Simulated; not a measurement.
# CaAs7: one candidate of a structure search, part 3 of 3

The task: take a trial cell of CaAs7 to zero force and stress.

DFT PBE, scalar-relativistic, plane waves, PAW. The steps go on from the part before.

## Step 4: Full relaxation

The end of the coarse run is made exact in the group found at a tolerance of 0.06 Å and reduced to its primitive cell.

input.yaml

```yaml
crystal:
  lattice:
    - [7.6108171925, 0.0, 0.0]
    - [-3.8054085963, 6.5911610323, 0.0]
    - [0.0, 0.0, 5.5431748812]
  atoms:
    - { symbol: Ca, position: [0.0, 0.0, 0.0] }
    - { symbol: As, position: [0.2267102681, 0.7732897319, 0.0] }
    - { symbol: As, position: [0.2267102681, 0.4534205363, 0.0] }
    - { symbol: As, position: [0.5465794637, 0.7732897319, 0.0] }
    - { symbol: As, position: [0.7732897319, 0.2267102681, 0.0] }
    - { symbol: As, position: [0.7732897319, 0.5465794637, 0.0] }
    - { symbol: As, position: [0.4534205363, 0.2267102681, 0.0] }
    - { symbol: As, position: [0.0, 0.0, 0.5] }
basis:
  ecutwfc: 420
kpoints:
  mp_grid: { grid: [6, 6, 8] }
hamiltonian:
  xc: pbe
scf:
  occupations: { method: gaussian, width: 0.1 }
output:
  forces: true
  stress: true
  eigenvalues: true
relax:
  adjacent_minimum: "off"
  f_tol: 0.01
  max_steps: 80
  cell: { stress_tol: 0.05 }
```

The run is started by

```
dft run input.yaml --threads 1 --pin off --max-ram 2560MiB --backend cpu --events-out ev --progress --plain --runs-dir out
```

What it wrote:

```text
Warning: RAYON_NUM_THREADS=1 ignored (pool sized by the plan → 1); use --threads N
Engine: dft, x86_64-unknown-linux-gnu
Pseudopotentials: kind: paw
Pseudopotential: Ca, paw, valence charge 10, recommended cutoff 420 eV (normal), Ca.paw
Pseudopotential: As, paw, valence charge 15, recommended cutoff 420 eV (normal), As.paw
Functional definition: PBE
  parameter kappa = 0.804
  parameter beta = 0.06672455060314922
  exchange = pbe_x(kappa = kappa, mu = beta*pi^2/3)
  correlation = pbe_c(beta = beta)
Crystal: 8 atoms, lattice volume = 278.068 Å³
Basis set: ecut = 420 eV, 5425 PW (Γ), exchange–correlation on 108×108×80 points (8 copies of the dense FFT grid, shifted against one another)
Bands: 69, of which v1, the nominal top of the filled ones, is band 58 counted from 1 (57 counted from 0)
Symmetry: 24 space group operations
Space group: P6/mmm (ITA 191), of the structure as read, at distance tolerance 6.5e-5 Å
k-points: 35 of 288
Non-local potential: Ca, projectors of the file, l = 0: 3, l = 1: 2, l = 2: 2
Non-local potential: As, projectors of the file, l = 0: 2, l = 1: 2, l = 2: 3, l = 3: 1
PAW form: soft (Blöchl's): semilocal exchange-correlation on the pseudo side does not see the compensation charge
PAW one-centre angular grid: Ca, 110 points (default); XC on 64 Gauss nodes
PAW one-centre angular grid: As, 590 points (default); XC on 64 Gauss nodes
Initial density: superposition of atomic densities (neutral atoms: chi_scale 0, normalization atom), corrected by the library's trained network
Initial wavefunctions: pseudopotential atomic-orbital guess
Functional: x = pbe(κ = 0.804, μ = 0.2195149727645171), c = pbe(β = 0.06672455060314922)
SCF iter   1: F=—  HF=-35806.315540 eV  |F-HF|=—  |Δ(HF+E_count)|=         —  Δρ=4.68e-3  dr2=3.26e-1  ethr=1.77e-3  ⟨swp⟩=8.8  Hψ=9634  notcnv=0  defer=15
preconditioner: auto → LDOS  [metal: Δε(μ)=0.036 eV  Ē_g=7.868 eV  σ=0.100 eV  W_gap=0.20  n_scr=58 (ndim 8)  ℏωp=13.5 eV  f_vac=0.264  D(μ)=3.52/eV (n_scr^D=20)  β→1.0]
SCF iter   2: F=—  HF=-35806.289001 eV  |F-HF|=—  |Δ(HF+E_count)|=   2.65e-2  Δρ=3.64e-3  dr2=1.41e-1  ethr=2.84e-4  ⟨swp⟩=2.9  Hψ=3752  notcnv=0  defer=178
SCF iter   3: F=—  HF=-35806.265380 eV  |F-HF|=—  |Δ(HF+E_count)|=   2.36e-2  Δρ=7.46e-4  dr2=7.19e-3  ethr=1.22e-4  ⟨swp⟩=2.3  Hψ=3051  notcnv=0  defer=178
SCF iter   4: F=—  HF=-35806.264197 eV  |F-HF|=—  |Δ(HF+E_count)|=   1.18e-3  Δρ=2.05e-4  dr2=1.68e-4  ethr=6.25e-6  ⟨swp⟩=2.0  Hψ=2796  notcnv=0  defer=178
SCF iter   5: F=—  HF=-35806.264260 eV  |F-HF|=—  |Δ(HF+E_count)|=   6.25e-5  Δρ=9.16e-5  dr2=3.93e-5  ethr=1.46e-7  ⟨swp⟩=2.0  Hψ=4262  notcnv=0  defer=178
SCF iter   6: F=—  HF=-35806.264289 eV  |F-HF|=—  |Δ(HF+E_count)|=   2.89e-5  Δρ=2.29e-5  dr2=2.81e-6  ethr=3.42e-8  ⟨swp⟩=2.0  Hψ=4408  notcnv=0  defer=163
SCF iter   7: F=—  HF=-35806.264289 eV  |F-HF|=—  |Δ(HF+E_count)|=   1.39e-7  Δρ=7.28e-6  dr2=1.56e-7  ethr=2.44e-9  ⟨swp⟩=2.0  Hψ=4216  notcnv=0  defer=163
SCF iter   8: F=-35806.264289 eV  HF=-35806.264289 eV  |F-HF|=3.15e-9  |Δ(HF+E_count)|=   1.74e-7  Δρ=2.01e-6  dr2=3.22e-8  ethr=8.70e-11  ⟨swp⟩=10.3  Hψ=9526  notcnv=0
SCF 1 converged in 8 iterations: F = -35806.264289 eV  dr2 = 3.22e-8
relax step   1: F+E_penalty+E_count = -35806.26428879 eV  Δ(F+E_penalty+E_count) = +0.000e0 eV  max|allowed force component| = 4.945e-1 eV/Å  Δτ_max = 0.0000 Å  P = +0.460 GPa  Ω = 278.068 Å³  (8 SCF iters, dr2 threshold 1.00e-7 eV, accepted)
Crystal: 8 atoms, lattice volume = 294.767 Å³
Basis set: ecut = 420 eV, 5773 PW (Γ), exchange–correlation on 108×108×80 points (8 copies of the dense FFT grid, shifted against one another)
Initial density: handed on by an earlier stage of this run
Initial wavefunctions: those handed on with the density
iter 1 solved again at ethr=1.46e-4 eV; its pass at ethr=3.10e-3 eV (dr2=1.68e-1 eV) is discarded
SCF iter   1: F=—  HF=-35806.431648 eV  |F-HF|=—  |Δ(HF+E_count)|=         —  Δρ=4.47e-3  dr2=1.70e-1  ethr=1.46e-4  ⟨swp⟩=1.3  Hψ=11006  notcnv=0
preconditioner: auto → LDOS  [metal: Δε(μ)=0.015 eV  Ē_g=7.889 eV  σ=0.100 eV  W_gap=0.08  n_scr=58 (ndim 8)  ℏωp=13.2 eV  f_vac=0.264  D(μ)=3.79/eV (n_scr^D=20)  β→1.0]
SCF iter   2: F=—  HF=-35806.410209 eV  |F-HF|=—  |Δ(HF+E_count)|=   2.14e-2  Δρ=3.09e-3  dr2=1.23e-1  ethr=1.46e-4  ⟨swp⟩=3.6  Hψ=6151  notcnv=0  defer=61
SCF iter   3: F=—  HF=-35806.382123 eV  |F-HF|=—  |Δ(HF+E_count)|=   2.81e-2  Δρ=5.22e-4  dr2=2.32e-3  ethr=1.07e-4  ⟨swp⟩=2.9  Hψ=3621  notcnv=0  defer=108
SCF iter   4: F=—  HF=-35806.381577 eV  |F-HF|=—  |Δ(HF+E_count)|=   5.46e-4  Δρ=1.20e-4  dr2=4.35e-5  ethr=2.02e-6  ⟨swp⟩=3.0  Hψ=4660  notcnv=0  defer=108
SCF iter   5: F=—  HF=-35806.381607 eV  |F-HF|=—  |Δ(HF+E_count)|=   2.95e-5  Δρ=3.48e-5  dr2=3.36e-6  ethr=3.78e-8  ⟨swp⟩=2.0  Hψ=4349  notcnv=0  defer=112
SCF iter   6: F=-35806.381610 eV  HF=-35806.381609 eV  |F-HF|=2.24e-7  |Δ(HF+E_count)|=   2.70e-6  Δρ=9.93e-6  dr2=3.54e-7  ethr=6.96e-10  ⟨swp⟩=9.9  Hψ=11368  notcnv=0
SCF 2 converged in 6 iterations: F = -35806.381610 eV  dr2 = 3.54e-7
relax step   2: F+E_penalty+E_count = -35806.38160970 eV  Δ(F+E_penalty+E_count) = -1.173e-1 eV  max|allowed force component| = 1.145e-1 eV/Å  Δτ_max = 0.0560 Å  P = -0.292 GPa  Ω = 294.767 Å³  energy of the carried Pulay correction = -1.273e-3 eV  (6 SCF iters, dr2 threshold 8.00e-7 eV, accepted)
Crystal: 8 atoms, lattice volume = 292.803 Å³
Basis set: ecut = 420 eV, 5701 PW (Γ), exchange–correlation on 108×108×80 points (8 copies of the dense FFT grid, shifted against one another)
iter 1 solved again at ethr=2.61e-6 eV; its pass at ethr=3.10e-3 eV (dr2=3.00e-3 eV) is discarded
SCF iter   1: F=—  HF=-35806.384263 eV  |F-HF|=—  |Δ(HF+E_count)|=         —  Δρ=4.79e-4  dr2=2.91e-3  ethr=2.61e-6  ⟨swp⟩=2.0  Hψ=10560  notcnv=0
preconditioner: auto → LDOS  [metal: Δε(μ)=0.013 eV  Ē_g=7.833 eV  σ=0.100 eV  W_gap=0.07  n_scr=58 (ndim 8)  ℏωp=13.2 eV  f_vac=0.261  D(μ)=3.65/eV (n_scr^D=20)  β→1.0]
SCF iter   2: F=—  HF=-35806.383916 eV  |F-HF|=—  |Δ(HF+E_count)|=   3.47e-4  Δρ=2.86e-4  dr2=9.45e-4  ethr=2.53e-6  ⟨swp⟩=2.0  Hψ=3161  notcnv=0
SCF iter   3: F=—  HF=-35806.383735 eV  |F-HF|=—  |Δ(HF+E_count)|=   1.82e-4  Δρ=6.17e-5  dr2=3.35e-5  ethr=8.22e-7  ⟨swp⟩=2.0  Hψ=3158  notcnv=0
SCF iter   4: F=—  HF=-35806.383746 eV  |F-HF|=—  |Δ(HF+E_count)|=   1.16e-5  Δρ=1.71e-5  dr2=1.26e-6  ethr=2.91e-8  ⟨swp⟩=2.1  Hψ=3233  notcnv=0
SCF iter   5: F=-35806.383746 eV  HF=-35806.383746 eV  |F-HF|=3.34e-8  |Δ(HF+E_count)|=   3.03e-7  Δρ=5.55e-6  dr2=1.21e-7  ethr=6.96e-10  ⟨swp⟩=6.3  Hψ=9942  notcnv=0
SCF 3 converged in 5 iterations: F = -35806.383746 eV  dr2 = 1.21e-7
relax step   3: F+E_penalty+E_count = -35806.38374644 eV  Δ(F+E_penalty+E_count) = -2.137e-3 eV  max|allowed force component| = 7.477e-2 eV/Å  Δτ_max = 0.0031 Å  P = +0.114 GPa  Ω = 292.803 Å³  energy of the carried Pulay correction = -1.127e-3 eV  (5 SCF iters, dr2 threshold 8.00e-7 eV, accepted)
Crystal: 8 atoms, lattice volume = 292.899 Å³
iter 1 solved again at ethr=2.27e-7 eV; its pass at ethr=3.10e-3 eV (dr2=2.61e-4 eV) is discarded
SCF iter   1: F=—  HF=-35806.384361 eV  |F-HF|=—  |Δ(HF+E_count)|=         —  Δρ=2.01e-4  dr2=2.61e-4  ethr=2.27e-7  ⟨swp⟩=2.0  Hψ=8684  notcnv=0
preconditioner: auto → LDOS  [metal: Δε(μ)=0.010 eV  Ē_g=7.826 eV  σ=0.100 eV  W_gap=0.06  n_scr=58 (ndim 8)  ℏωp=13.2 eV  f_vac=0.261  D(μ)=3.69/eV (n_scr^D=20)  β→1.0]
SCF iter   2: F=—  HF=-35806.384404 eV  |F-HF|=—  |Δ(HF+E_count)|=   4.33e-5  Δρ=4.80e-5  dr2=1.23e-5  ethr=2.27e-7  ⟨swp⟩=2.0  Hψ=3051  notcnv=0
SCF iter   3: F=—  HF=-35806.384402 eV  |F-HF|=—  |Δ(HF+E_count)|=   2.35e-6  Δρ=1.45e-5  dr2=1.36e-6  ethr=1.07e-8  ⟨swp⟩=2.0  Hψ=4408  notcnv=0
SCF iter   4: F=-35806.384400 eV  HF=-35806.384400 eV  |F-HF|=4.02e-8  |Δ(HF+E_count)|=   1.62e-6  Δρ=5.11e-6  dr2=6.15e-8  ethr=3.04e-10  ⟨swp⟩=7.0  Hψ=10597  notcnv=0
SCF 4 converged in 4 iterations: F = -35806.384400 eV  dr2 = 6.15e-8
relax step   4: F+E_penalty+E_count = -35806.38440036 eV  Δ(F+E_penalty+E_count) = -6.539e-4 eV  max|allowed force component| = 4.149e-4 eV/Å  Δτ_max = 0.0026 Å  P = -0.003 GPa  Ω = 292.899 Å³  energy of the carried Pulay correction = -1.135e-3 eV  (4 SCF iters, dr2 threshold 3.49e-7 eV, accepted)
Initial wavefunctions: pseudopotential atomic-orbital guess (no wavefunctions were taken with the density)
iter 1 solved again at ethr=2.56e-6 eV; its pass at ethr=3.10e-3 eV (dr2=2.94e-3 eV) is discarded
SCF iter   1: F=—  HF=-35806.385510 eV  |F-HF|=—  |Δ(HF+E_count)|=         —  Δρ=4.63e-5  dr2=8.91e-7  ethr=2.56e-6  ⟨swp⟩=3.0  Hψ=14596  notcnv=0
eigensolver tolerance schedule: the retry pair's looser diagonalisation over-reported the residual by 3299.55 of it (diagonalisation noise at an unbounded share of the residual, at the tolerance the schedule requests for it); recorded, not acted on — ethr = c·dr2/N_el stays at c = 1.0e-1
preconditioner: auto → LDOS  [metal: Δε(μ)=0.009 eV  Ē_g=7.827 eV  σ=0.100 eV  W_gap=0.05  n_scr=58 (ndim 8)  ℏωp=13.2 eV  f_vac=0.261  D(μ)=3.67/eV (n_scr^D=20)  β→1.0]
SCF iter   2: F=—  HF=-35806.385819 eV  |F-HF|=—  |Δ(HF+E_count)|=   3.09e-4  Δρ=8.99e-6  dr2=2.02e-7  ethr=7.75e-10  ⟨swp⟩=3.0  Hψ=5298  notcnv=0
SCF iter   3: F=—  HF=-35806.385818 eV  |F-HF|=—  |Δ(HF+E_count)|=   1.26e-6  Δρ=3.24e-6  dr2=2.04e-8  ethr=1.76e-10  ⟨swp⟩=2.0  Hψ=4459  notcnv=0
SCF iter   4: F=—  HF=-35806.385819 eV  |F-HF|=—  |Δ(HF+E_count)|=   5.38e-7  Δρ=7.30e-7  dr2=2.04e-9  ethr=1.77e-11  ⟨swp⟩=2.0  Hψ=4409  notcnv=0
SCF iter   5: F=—  HF=-35806.385819 eV  |F-HF|=—  |Δ(HF+E_count)|=   1.59e-8  Δρ=2.82e-7  dr2=6.66e-10  ethr=1.77e-12  ⟨swp⟩=2.0  Hψ=4444  notcnv=0
SCF iter   6: F=-35806.385819 eV  HF=-35806.385819 eV  |F-HF|=5.09e-11  |Δ(HF+E_count)|=  3.64e-11  Δρ=7.25e-8  dr2=1.69e-11  ethr=1.00e-12  ⟨swp⟩=4.0  Hψ=9869  notcnv=0
SCF 5 converged in 6 iterations: F = -35806.385819 eV  dr2 = 1.69e-11
relax step   5: F+E_penalty+E_count = -35806.38581866 eV  Δ(F+E_penalty+E_count) = -1.418e-3 eV  max|allowed force component| = 6.027e-4 eV/Å  Δτ_max = 0.0000 Å  P = +0.002 GPa  Ω = 292.899 Å³  stress off target by 3.23e-3 GPa  SCF on the basis re-selected at this cell (its energy is not comparable with the rows above)  (6 SCF iters)
basis re-selected at this cell: Δ(F+E_penalty+E_count) = -1.418e-3 eV, ΔP = +0.005 GPa vs the last step (what re-selecting the basis moved, of the pressure what is left beyond the Pulay correction that the steps carried, after the strain that the cell walked since its last selection, with what the two solves' SCF thresholds leave and, on support functions, any second-order correction that the steps lacked; it is no measure of the basis error at this ecutwfc). This SCF's stress stands 3.23e-3 GPa from its target on what of the cell is left free (relax.cell.stress_tol is 5.00e-2 GPa) and its largest allowed force component is 6.03e-4 eV/Å (relax.f_tol is 1.00e-2 eV/Å): within both
SCF converged after 6 iterations
Free energy (F): -35806.385819 eV
Harris-Foulkes:  -35806.385819 eV  (|F-HF|=5.09e-11)
Internal energy: -35806.367467 eV  (E = F + TS)
E sigma→0 (E₀):  -35806.376643 eV
Entropy (-TS):   -0.018351 eV (-2.294 meV/atom)
Fermi energy:    4.196500 eV
--- Per-component energies (eV) ---
  E_band       = -2440.996896
  E_kinetic    = 990.141006
  E_local      = -18833.178726  (includes V_loc(G=0)·N_el)
  E_nonlocal   = -4632.139194
  E_hartree    = 9592.178543
  E_xc         = -685.588955
  E_vxc        = -716.873794  (∫ρ·V_xc dr)
  E_paw        = -13700.260494  (= ΣΔE_a)
  E_vpaw       = 1566.696341  (= ΣTr[D̂ρ^β])
  E_aug_tail   = 0.000047  (compensation charges beyond the density's cutoff)
  E_ewald      = -8537.519693
  E_smearing   = -0.018351  (= −TS)
  E_closure    = -0.000000  (closes the sum)
  Σ components = -35806.385819   (vs F -35806.385819, Δ=0.00e0)
--- Forces (eV/Å), atoms counted from 1 ---
  atom   1  Ca     0.00000000    -0.00000000     0.00000000
  atom   2  As     0.00052196    -0.00030135     0.00000000
  atom   3  As    -0.00000000     0.00060271     0.00000000
  atom   4  As    -0.00052196    -0.00030135     0.00000000
  atom   5  As    -0.00052196     0.00030135     0.00000000
  atom   6  As     0.00000000    -0.00060271     0.00000000
  atom   7  As     0.00052196     0.00030135     0.00000000
  atom   8  As     0.00000000     0.00000000     0.00000000
  max |Σ_I F_I| component: 1.19e-18 eV/Å
--- Stress (GPa, compression-positive) ---
        0.003230       0.000000       0.000000
        0.000000       0.003230       0.000000
        0.000000       0.000000      -0.000519
  P = ⅓ Tr σ = 0.0020 GPa (0.020 kbar)
--- Band table (eV; the first three rows and the last of 35) ---
  k-point 0: bands = ["-36.4330", "-31.9168", "-31.9144", "-31.8769", "-31.8769", "-31.8752", "-31.8752", "-31.8600", "-31.8582", "-31.8275", "-31.8275", "-31.8274", "-31.8274", "-31.8273", "-31.8144", "-31.7958", "-31.7919", "-31.7919", "-31.7917", "-31.7901", "-31.7901", "-31.7900", "-31.7900", "-31.7855", "-31.7855", "-31.7512", "-31.7512", "-31.7490", "-31.7490", "-31.7089", "-31.6949", "-30.7153", "-30.7153", "-30.6118", "-30.6118", "-30.5860", "-17.5513", "-17.5513", "-17.4006", "-9.7774", "-8.9740", "-5.3819", "-5.3819", "-5.3496", "-5.3496", "-5.2447", "-1.0780", "0.8165", "1.7019", "1.7019", "1.8542", "1.8542", "1.9559", "2.2105", "3.7911", "3.9514", "3.9514", "4.1034", "4.1034", "4.1226", "4.4410", "4.4410", "5.5464", "5.5464", "7.2297", "7.9843", "7.9843", "8.0587", "8.6607"]
  k-point 1: bands = ["-36.4329", "-31.9168", "-31.9144", "-31.8769", "-31.8769", "-31.8752", "-31.8752", "-31.8600", "-31.8582", "-31.8275", "-31.8275", "-31.8274", "-31.8274", "-31.8273", "-31.8144", "-31.7958", "-31.7919", "-31.7919", "-31.7917", "-31.7901", "-31.7901", "-31.7900", "-31.7900", "-31.7855", "-31.7855", "-31.7512", "-31.7512", "-31.7490", "-31.7490", "-31.7089", "-31.6949", "-30.7153", "-30.7153", "-30.6118", "-30.6118", "-30.5862", "-17.5512", "-17.5512", "-17.4016", "-9.7758", "-8.9730", "-5.3795", "-5.3795", "-5.3478", "-5.3478", "-5.2098", "-1.0962", "0.7834", "1.7106", "1.7106", "1.8566", "1.8566", "1.9221", "2.2126", "3.5487", "3.5487", "3.5954", "4.1259", "4.3877", "4.3877", "4.4974", "4.4974", "5.5529", "5.5529", "7.4174", "8.0271", "8.0271", "8.1023", "8.6860"]
  k-point 2: bands = ["-36.4327", "-31.9168", "-31.9144", "-31.8769", "-31.8769", "-31.8752", "-31.8752", "-31.8600", "-31.8582", "-31.8275", "-31.8275", "-31.8274", "-31.8274", "-31.8273", "-31.8144", "-31.7958", "-31.7919", "-31.7919", "-31.7917", "-31.7901", "-31.7901", "-31.7900", "-31.7900", "-31.7855", "-31.7855", "-31.7512", "-31.7512", "-31.7490", "-31.7490", "-31.7089", "-31.6949", "-30.7153", "-30.7153", "-30.6118", "-30.6118", "-30.5868", "-17.5510", "-17.5510", "-17.4041", "-9.7718", "-8.9705", "-5.3739", "-5.3739", "-5.3434", "-5.3434", "-5.1224", "-1.1447", "0.7119", "1.7343", "1.7343", "1.8437", "1.8624", "1.8624", "2.2168", "3.1507", "3.1507", "3.1764", "4.1339", "4.2666", "4.2666", "4.8565", "4.8565", "5.5673", "5.5673", "7.7829", "8.1457", "8.1457", "8.3697", "8.7819"]
  k-point 34: bands = ["-36.4324", "-31.9157", "-31.9157", "-31.8809", "-31.8760", "-31.8760", "-31.8709", "-31.8591", "-31.8591", "-31.8293", "-31.8274", "-31.8274", "-31.8255", "-31.8213", "-31.8213", "-31.7937", "-31.7937", "-31.7928", "-31.7923", "-31.7910", "-31.7910", "-31.7898", "-31.7873", "-31.7873", "-31.7828", "-31.7533", "-31.7503", "-31.7503", "-31.7469", "-31.7017", "-31.7017", "-30.7153", "-30.7153", "-30.6118", "-30.6118", "-30.5876", "-17.5509", "-17.5509", "-17.4076", "-9.3995", "-9.3995", "-6.1881", "-5.2500", "-5.2500", "-4.9878", "-4.2012", "-0.2024", "0.0002", "0.0002", "0.9694", "0.9694", "1.5870", "1.5870", "2.4528", "3.2732", "3.2831", "3.2831", "3.8457", "4.8573", "4.8573", "5.1569", "5.1773", "6.8330", "6.8330", "7.6287", "7.6287", "8.9508", "8.9508", "9.2895"]
--- Relaxed structure (4 steps of the walk, 4 accepted, 1 SCFs on fresh bases) ---
  F+E_penalty+E_count = -35806.38581866 eV   max|allowed force component| = 6.027e-4 eV/Å   (the final SCF, on the basis selected at the relaxed cell)
  cell:  # Å, volume = 292.8990 Å³
    - [7.812624165072095, 2.9633050396657107e-11, 0.0]
    - [-3.90631208256171, 6.765930997157808, 0.0]
    - [0.0, 0.0, 5.541066421160124]
  atoms:
    - { symbol: Ca, position: [1.1008366133285334e-20, -2.3440302675484696e-19, 0.0] }
    - { symbol: As, position: [0.23099118412789288, 0.7690088158721071, 0.0] }
    - { symbol: As, position: [0.2309911841278928, 0.4619823682557857, 0.0] }
    - { symbol: As, position: [0.538017631744214, 0.7690088158721072, 0.0] }
    - { symbol: As, position: [0.7690088158721071, 0.23099118412789288, 0.0] }
    - { symbol: As, position: [0.7690088158721071, 0.5380176317442141, 0.0] }
    - { symbol: As, position: [0.46198236825578565, 0.23099118412789285, 0.0] }
    - { symbol: As, position: [1.1008366133285069e-20, -2.3440302675484696e-19, 0.49999999999999994] }
```

Wall time 71 s (1 thread of AMD EPYC 9R45 (Zen 5), shared host); peak memory 0.85 GiB.

Relaxation path:

| step | energy from step 1 (eV/cell) | largest force component (eV/Å) | pressure (GPa) | volume (Å³) |
| --- | --- | --- | --- | --- |
| 1 | 0.0000 | 0.4945 | 0.46 | 278.07 |
| 2 | -0.1173 | 0.1145 | -0.29 | 294.77 |
| 3 | -0.1195 | 0.0748 | 0.11 | 292.80 |
| 4 | -0.1201 | 0.0004 | 0.00 | 292.90 |
| 5 | -0.1215 | 0.0006 | 0.00 | 292.90 |

Step 1 is the start. Step 5 repeats the geometry before it on a plane-wave basis chosen anew for that cell, so its energy need not be comparable with the rows above.

|  | before | after | change |
| --- | --- | --- | --- |
| a (Å) | 7.611 | 7.813 | +2.7 % |
| b (Å) | 7.611 | 7.813 | +2.7 % |
| c (Å) | 5.543 | 5.541 | 0.0 % |
| volume (Å³/atom) | 34.76 | 36.61 | +5.3 % |
| shortest distance (Å) | 2.434 | 2.399 | -1.5 % |
| space group (0.01 Å) | P6/mmm | P6/mmm | same |

The run keeps the 24 symmetry operations of the start, so it could not have lowered the symmetry.

## Step 5: Changed: dispersion d3bj

input.yaml

```yaml
crystal:
  lattice:
    - [7.8126241651, 0.0, 0.0]
    - [-3.9063120826, 6.7659309972, 0.0]
    - [0.0, 0.0, 5.5410664212]
  atoms:
    - { symbol: Ca, position: [0.0, 0.0, 0.0] }
    - { symbol: As, position: [0.2309911841, 0.7690088159, 0.0] }
    - { symbol: As, position: [0.2309911841, 0.4619823683, 0.0] }
    - { symbol: As, position: [0.5380176317, 0.7690088159, 0.0] }
    - { symbol: As, position: [0.7690088159, 0.2309911841, 0.0] }
    - { symbol: As, position: [0.7690088159, 0.5380176317, 0.0] }
    - { symbol: As, position: [0.4619823683, 0.2309911841, 0.0] }
    - { symbol: As, position: [0.0, 0.0, 0.5] }
basis:
  ecutwfc: 420
kpoints:
  mp_grid: { grid: [6, 6, 8] }
hamiltonian:
  xc: pbe
  dispersion: d3bj
scf:
  occupations: { method: gaussian, width: 0.1 }
output:
  forces: true
  eigenvalues: true
  stress: true
```

The run is started by

```
dft run input.yaml --threads 1 --pin off --max-ram 2560MiB --backend cpu --events-out ev --progress --plain --runs-dir out
```

What it wrote (excerpt; [...] marks lines left out):

```text
Warning: RAYON_NUM_THREADS=1 ignored (pool sized by the plan → 1); use --threads N
[...]
[... 4 set-up lines as earlier in the session ...]
[...]
Crystal: 8 atoms, lattice volume = 292.899 Å³
[...]
  atom   5  As     0.00900743    -0.00520044     0.00000000
  atom   6  As    -0.00000000     0.01040089     0.00000000
  atom   7  As    -0.00900743    -0.00520044     0.00000000
  atom   8  As    -0.00000000     0.00000000     0.00000000
[...]
--- Stress (GPa, compression-positive) ---
       -1.085301       0.000000       0.000000
        0.000000      -1.085301       0.000000
        0.000000       0.000000      -0.999762
  P = ⅓ Tr σ = -1.0568 GPa (-10.568 kbar)
--- Band table (eV; the first three rows and the last of 35) ---
[...]
```

It took 15 s on 1 thread of AMD EPYC 9R45 (Zen 5), shared host; peak memory 0.82 GiB.

```
    run     ending                                     energy change  pressure (GPa)  gap (eV)  force (eV/Å)  cycles  time
 step 4  converged                                                 0             0.0      0.00          0.00       -  71 s
variant  converged  -231.5 meV/atom (offset of the dispersion model)            -1.1      0.00          0.01       8  15 s
```

Changing the dispersion term moves the energy by -231.5 meV/atom, and the pressure goes from 0.0 to -1.1 GPa. The dispersion term adds attraction between atoms and pulls the pressure down.

## Step 6: Outcome

What follows sums up all 3 parts. Changes of volume or cell count from the first structure of part 1.

| quantity | value |
| --- | --- |
| symmetry at the end (tolerance 0.05 Å) | space group P6/mmm (No. 191) |
| conventional cell | a = 7.813 Å, b = 7.813 Å, c = 5.541 Å, α = 90.00°, β = 90.00°, γ = 120.00° |
| volume | 36.61 Å³/atom |
| energy over the elements | +0.43 eV/atom |
| gap on the mesh | none (metal) |

In words: The space group P6/mmm (No. 191) is kept, and the volume per atom grows by 34.4 % from the first guess. With a positive formation energy it can't be a ground state. No finished test with a distortion of lower symmetry is shown, so the end may be a saddle point.
